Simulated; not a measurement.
# Si on a two-dimensional sheet of InSb of the honeycomb type: a probe moved over the surface at fixed height, part 2 of 2

Aim: map the energy of Si on a two-dimensional sheet of InSb of the honeycomb type (2 atoms of substrate and one adsorbate in a 1 × 1 cell) over two coordinates, and find its wells, ridges and stiffness.

DFT PBE+D3(BJ), scalar-relativistic, plane waves, PAW. Earlier steps stand in the parts before.

## (8) The run at (4/9, 1/9) of the map's two axes

Contents of input.yaml:

```yaml
crystal:
  lattice:
    - [4.6453220799, 0.0, 0.0]
    - [-2.32266104, 4.0229669299, 0.0]
    - [0.0, 0.0, 17.87455784]
  atoms:
    - { symbol: In, position: [0.3333333333, 0.6666666667, 0.2671147383] }
    - { symbol: Sb, position: [0.6666666667, 0.3333333333, 0.2237817593] }
    - { symbol: Si, position: [0.7777777778, 0.7777777778, 0.4069783379], spin: 2.0 }
basis:
  ecutwfc: 420
kpoints:
  mp_grid: { grid: [6, 6, 1] }
hamiltonian:
  xc: pbe
  pseudopotentials: { kind: paw, paw: { folder: soft_1 } }
  dispersion: d3bj
scf:
  occupations: { method: gaussian, width: 0.05 }
output:
  forces: true
  eigenvalues: true
  populations: true
  write_density: true
  write_potential: true
  elf: true
  volumetric_format: npy
magnetization:
  spin_polarized: true
efield:
  axis: 3
  dipole_correction: true
  ramp_width: 0.04
```

Started as:

```sh
> dft run input.yaml --threads 1 --pin off --max-ram 3072MiB --backend cpu --events-out ev --progress --plain --runs-dir out
```

Standard output (excerpt; [...] marks lines left out):

```text
Warning: RAYON_NUM_THREADS=1 ignored (pool sized by the plan → 1); use --threads N
[...]
Pseudopotentials: kind: paw
Pseudopotential: In, paw, valence charge 13, recommended cutoff 420 eV (normal), <dir>
Pseudopotential: Sb, paw, valence charge 15, recommended cutoff 420 eV (normal), <dir>
Pseudopotential: Si, paw, valence charge 4, recommended cutoff 420 eV (normal), <dir>
Functional definition: PBE
[...]
Crystal: 3 atoms, lattice volume = 334.039 Å³
Basis set: ecut = 420 eV, 6533 PW (Γ), exchange–correlation on 64×64×240 points (8 copies of the dense FFT grid, shifted against one another)
Bands: 21, of which v1, the nominal top of the filled ones, is band 16 counted from 1 (15 counted from 0)
Symmetry: 1 space group operations
k-points: 20 of 36 (time reversal used)
[...]
Starting moments: Σ|m| = 2 μB on 1 of 3 sites
[...]
WARN: The output density's exchange-correlation potential varies sharply where the density is thin. Do not read a vacuum level from v_tot or v_xc, or from such a field of the output density. On a cell that repeats whose density bears no net charge and no dipole along the vacuum's axis use [...]
Absolute magnetization: 0.8025 μB (∫|ρ↑−ρ↓|, with the PAW one-centre terms)
Spin contamination: 0.0304 ħ² per cell (⟨S²⟩ above its minimum at these occupations)
Per-site moments (μB) at R_I (Å): [(0.0031873787322370334, 1.1515287219861563), (-0.0013039622017210523, 1.1515287219861563), (0.40116110590244775, 1.2856043497720535)]
Free energy (F): -12715.194304 eV
[...]
E sigma→0 (E₀):  -12715.192926 eV
Entropy (-TS):   -0.002755 eV (-0.918 meV/atom)
Fermi energy:    -1.161366 eV
Dipole field:    D = 0.001880 V/Å  (p = 0.003470 e·Å, saw-weighted, corrected)
Work function:   Φ+ = 4.2408 eV   Φ− = 4.2744 eV
Levels:          The Fermi level and band energies are counted from a zero that moves with the ramp; work functions are not
[...]
--- Forces (eV/Å), atoms counted from 1 ---
  atom   1  In     0.08124104     0.15179401     1.14677468
  atom   2  Sb     0.01186199     0.24379316     0.03791101
  atom   3  Si    -0.09310281    -0.39558673    -1.18468480
[...]
--- Band table (eV; the first three rows and the last of 40) ---
[... band rows left out ...]
[...]
--- Löwdin populations: 3 sites ---
  site symbol       q [e]    m [muB]
     0     In     13.0659     0.0017
     1     Sb     14.8993    -0.0114
     2     Si      3.9556     0.7448
  spilling = 0.002478 (of n_electrons = 32.000000)
```

Run time: 56 s. Hardware: 1 thread of Arm Neoverse V1, shared host; peak memory 0.59 GiB.

This gives work function 4.24 eV (top face), 4.27 eV (bottom face).

## (9) Point (3/9, 6/9) of the map's two axes

Changes to input.yaml since step 8:

```diff
@@ -8,3 +8,3 @@
     - { symbol: Sb, position: [0.6666666667, 0.3333333333, 0.2237817593] }
-    - { symbol: Si, position: [0.7777777778, 0.7777777778, 0.4069783379], spin: 2.0 }
+    - { symbol: Si, position: [0.6666666667, 1.3333333333, 0.4069783379], spin: 2.0 }
 basis:
@@ -23,6 +23,2 @@
   populations: true
-  write_density: true
-  write_potential: true
-  elf: true
-  volumetric_format: npy
 magnetization:
```

Started as:

```sh
> dft run input.yaml --threads 1 --pin off --max-ram 3072MiB --backend cpu --events-out ev --progress --plain --runs-dir out
```

Standard output (excerpt; [...] marks lines left out):

```text
Warning: RAYON_NUM_THREADS=1 ignored (pool sized by the plan → 1); use --threads N
[...]
Pseudopotentials: kind: paw
Pseudopotential: In, paw, valence charge 13, recommended cutoff 420 eV (normal), <dir>
Pseudopotential: Sb, paw, valence charge 15, recommended cutoff 420 eV (normal), <dir>
Pseudopotential: Si, paw, valence charge 4, recommended cutoff 420 eV (normal), <dir>
Functional definition: PBE
[...]
Crystal: 3 atoms, lattice volume = 334.039 Å³
Basis set: ecut = 420 eV, 6533 PW (Γ), exchange–correlation on 64×64×240 points (8 copies of the dense FFT grid, shifted against one another)
Bands: 21, of which v1, the nominal top of the filled ones, is band 16 counted from 1 (15 counted from 0)
Symmetry: 6 space group operations
k-points: 7 of 36 (time reversal used)
[...]
Starting moments: Σ|m| = 2 μB on 1 of 3 sites
[...]
Free energy (F): -12715.639344 eV
[...]
E sigma→0 (E₀):  -12715.637171 eV
Entropy (-TS):   -0.004345 eV (-1.448 meV/atom)
Fermi energy:    -0.785031 eV
Dipole field:    D = -0.010812 V/Å  (p = -0.019960 e·Å, saw-weighted, corrected)
Work function:   Φ+ = 3.9583 eV   Φ− = 3.7651 eV
Levels:          The Fermi level and band energies are counted from a zero that moves with the ramp; work functions are not
[...]
--- Forces (eV/Å), atoms counted from 1 ---
  atom   1  In    -0.00000000    -0.00000000     1.21516267
  atom   2  Sb     0.00000000     0.00000000     0.29059505
  atom   3  Si     0.00000000     0.00000000    -1.50575747
[...]
--- Band table (eV; the first three rows and the last of 14) ---
[... band rows left out ...]
[...]
--- Löwdin populations: 3 sites ---
  site symbol       q [e]    m [muB]
     0     In     13.0185    -0.0146
     1     Sb     14.9040    -0.0025
     2     Si      3.9932     0.2374
  spilling = 0.002630 (of n_electrons = 32.000000)
```

Run time: 22 s. Hardware: 1 thread of Arm Neoverse V1, shared host; peak memory 0.47 GiB.

This gives work function 3.96 eV (top face), 3.77 eV (bottom face); dipole along +c -0.020 e·Å per cell.

## (10) Grid point (6/9, 3/9) of the map's two axes

Changes to input.yaml since step 9:

```diff
@@ -8,3 +8,3 @@
     - { symbol: Sb, position: [0.6666666667, 0.3333333333, 0.2237817593] }
-    - { symbol: Si, position: [0.6666666667, 1.3333333333, 0.4069783379], spin: 2.0 }
+    - { symbol: Si, position: [1.0, 1.0, 0.4069783379], spin: 2.0 }
 basis:
```

Started as:

```sh
> dft run input.yaml --threads 1 --pin off --max-ram 3072MiB --backend cpu --events-out ev --progress --plain --runs-dir out
```

Standard output (excerpt; [...] marks lines left out):

```text
[...]
this state was not tested for a lower state beside it, because the mixer in use, unlike msr1, does not test its closes by its own steps (another_mixer; see scf.mixing.algorithm and scf.lower_state_search)
SCF converged after 22 iterations
Magnetization: 0.7033 μB (16.3517 up, 15.6483 down)
Absolute magnetization: 0.9434 μB (∫|ρ↑−ρ↓|, with the PAW one-centre terms)
Spin contamination: 0.0667 ħ² per cell (⟨S²⟩ above its minimum at these occupations)
Per-site moments (μB) at R_I (Å): [(-0.0015857752465633784, 1.1515287220995993), (-0.03644384102975068, 1.1515287220995993), (0.5659499108187711, 1.5124190710310255)]
Free energy (F): -12714.934203 eV
[...]
E sigma→0 (E₀):  -12714.932688 eV
Entropy (-TS):   -0.003030 eV (-1.010 meV/atom)
Fermi energy:    -1.160013 eV
Dipole field:    D = -0.006246 V/Å  (p = -0.011531 e·Å, saw-weighted, corrected)
Work function:   Φ+ = 4.3516 eV   Φ− = 4.2399 eV
Levels:          The Fermi level and band energies are counted from a zero that moves with the ramp; work functions are not
[...]
--- Forces (eV/Å), atoms counted from 1 ---
  atom   1  In    -0.00000000    -0.00000000     1.09034117
  atom   2  Sb     0.00000000     0.00000000    -0.04290350
  atom   3  Si     0.00000000     0.00000000    -1.04744452
[...]
--- Band table (eV; the first three rows and the last of 14) ---
  k-point 0 ↑: bands = ["-29.9950", "-29.9949", "-29.9949", "-29.9804", "-29.9804", "-15.8705", "-15.8645", "-15.8645", "-15.7932", "-15.7932", "-11.2577", "-8.4142", "-4.1100", "-1.8961", "-1.8961", "-1.1134", "-1.0798", "-0.4578", "-0.4578", "1.9904", "2.3415"]
[...]
--- Löwdin populations: 3 sites ---
  site symbol       q [e]    m [muB]
     0     In     13.0740    -0.0059
     1     Sb     14.8962    -0.0993
     2     Si      3.9551     0.8036
  spilling = 0.002334 (of n_electrons = 32.000000)
```

It took 21 s on 1 thread of Arm Neoverse V1, shared host; peak memory 0.47 GiB.

Read from this run: work function 4.35 eV (top face), 4.24 eV (bottom face); dipole along +c -0.012 e·Å per cell.

## (11) Energy over the grid

19 points were computed, 62 more follow by symmetry. Energies in eV, from the lowest computed point:

```
position of Si3 along the second surface vector, from above In1 ↓, position of Si3 along the first surface vector, from above In1 →    0/9    1/9    2/9    3/9    4/9    5/9    6/9    7/9    8/9
                                                                                                                                8/9  0.351  0.217  0.112  0.108  0.117  0.108  0.112  0.217  0.351
                                                                                                                                7/9  0.246  0.112  0.037  0.021  0.021  0.037  0.112  0.246  0.321
                                                                                                                                6/9  0.239  0.108  0.021  0.000  0.021  0.108  0.239  0.364  0.364
                                                                                                                                5/9  0.274  0.117  0.021  0.021  0.117  0.274  0.445  0.540  0.445
                                                                                                                                4/9  0.274  0.108  0.037  0.108  0.274  0.469  0.624  0.624  0.469
                                                                                                                                3/9  0.239  0.112  0.112  0.239  0.445  0.624  0.705  0.624  0.445
                                                                                                                                2/9  0.246  0.217  0.246  0.364  0.540  0.624  0.624  0.540  0.364
                                                                                                                                1/9  0.351  0.351  0.321  0.364  0.445  0.469  0.445  0.364  0.321
                                                                                                                                0/9  0.423  0.351  0.246  0.239  0.274  0.274  0.239  0.246  0.351
```

On the same grid, magnetic moment (μB per cell):

| position of Si3 along the second surface vector, from above In1 ↓, position of Si3 along the first surface vector, from above In1 → | 0/9 | 1/9 | 2/9 | 3/9 | 4/9 | 5/9 | 6/9 | 7/9 | 8/9 |
| --- | --- | --- | --- | --- | --- | --- | --- | --- | --- |
| 8/9 | 0.18 | 0.35 | 0.44 | 0.44 | 0.22 | 0.44 | 0.44 | 0.35 | 0.18 |
| 7/9 | 0.30 | 0.44 | 0.00 | 0.20 | 0.20 | 0.00 | 0.44 | 0.30 | 0.34 |
| 6/9 | 0.44 | 0.44 | 0.20 | 0.22 | 0.20 | 0.44 | 0.44 | 0.36 | 0.36 |
| 5/9 | 0.67 | 0.22 | 0.20 | 0.20 | 0.22 | 0.67 | 0.74 | 0.50 | 0.74 |
| 4/9 | 0.67 | 0.44 | 0.00 | 0.44 | 0.67 | 0.76 | 0.68 | 0.68 | 0.76 |
| 3/9 | 0.44 | 0.44 | 0.44 | 0.44 | 0.74 | 0.68 | 0.70 | 0.68 | 0.74 |
| 2/9 | 0.30 | 0.35 | 0.30 | 0.36 | 0.50 | 0.68 | 0.68 | 0.50 | 0.36 |
| 1/9 | 0.18 | 0.18 | 0.34 | 0.36 | 0.74 | 0.76 | 0.74 | 0.36 | 0.34 |
| 0/9 | 0.22 | 0.18 | 0.30 | 0.44 | 0.67 | 0.67 | 0.44 | 0.30 | 0.18 |

Energy (eV) at eleven even steps along the easiest path on the interpolated surface, from (3/9, 6/9) of the map's two axes: 0.000, 0.007, 0.027, 0.075, 0.177, 0.300, 0.305, 0.205, 0.093, 0.024, 0.000.

## (12) Summary of results

The summary covers parts 1 to 2.

| quantity | value |
| --- | --- |
| lowest point | a threefold hollow over a second-layer Sb atom, (3/9, 6/9) of the map's two axes |
| highest computed point | (6/9, 3/9) of the map's two axes, 0.705 eV above the lowest |
| magnetic moment (μB per cell) | 0.00 at (2/9, 4/9) of the map's two axes to 0.76 at (5/9, 1/9) of the map's two axes; 0.22 at the lowest point |
| time for all points | 16 min on 1 thread, shared host |

What this shows: The lowest computed point is at a threefold hollow over a second-layer Sb atom, (3/9, 6/9) of the map's two axes. The grid shows no well of another kind. The highest computed point, a threefold hollow, (6/9, 3/9) of the map's two axes, lies 0.705 eV above the lowest. On the interpolated surface the easiest way out of the lowest well to its copy in the next cell or period passes a barrier of about 0.32 eV. The host is rigid and the atom is kept to this plane, so wells and barriers of the map are not those of diffusion. The runs treat Sb without spin-orbit coupling.
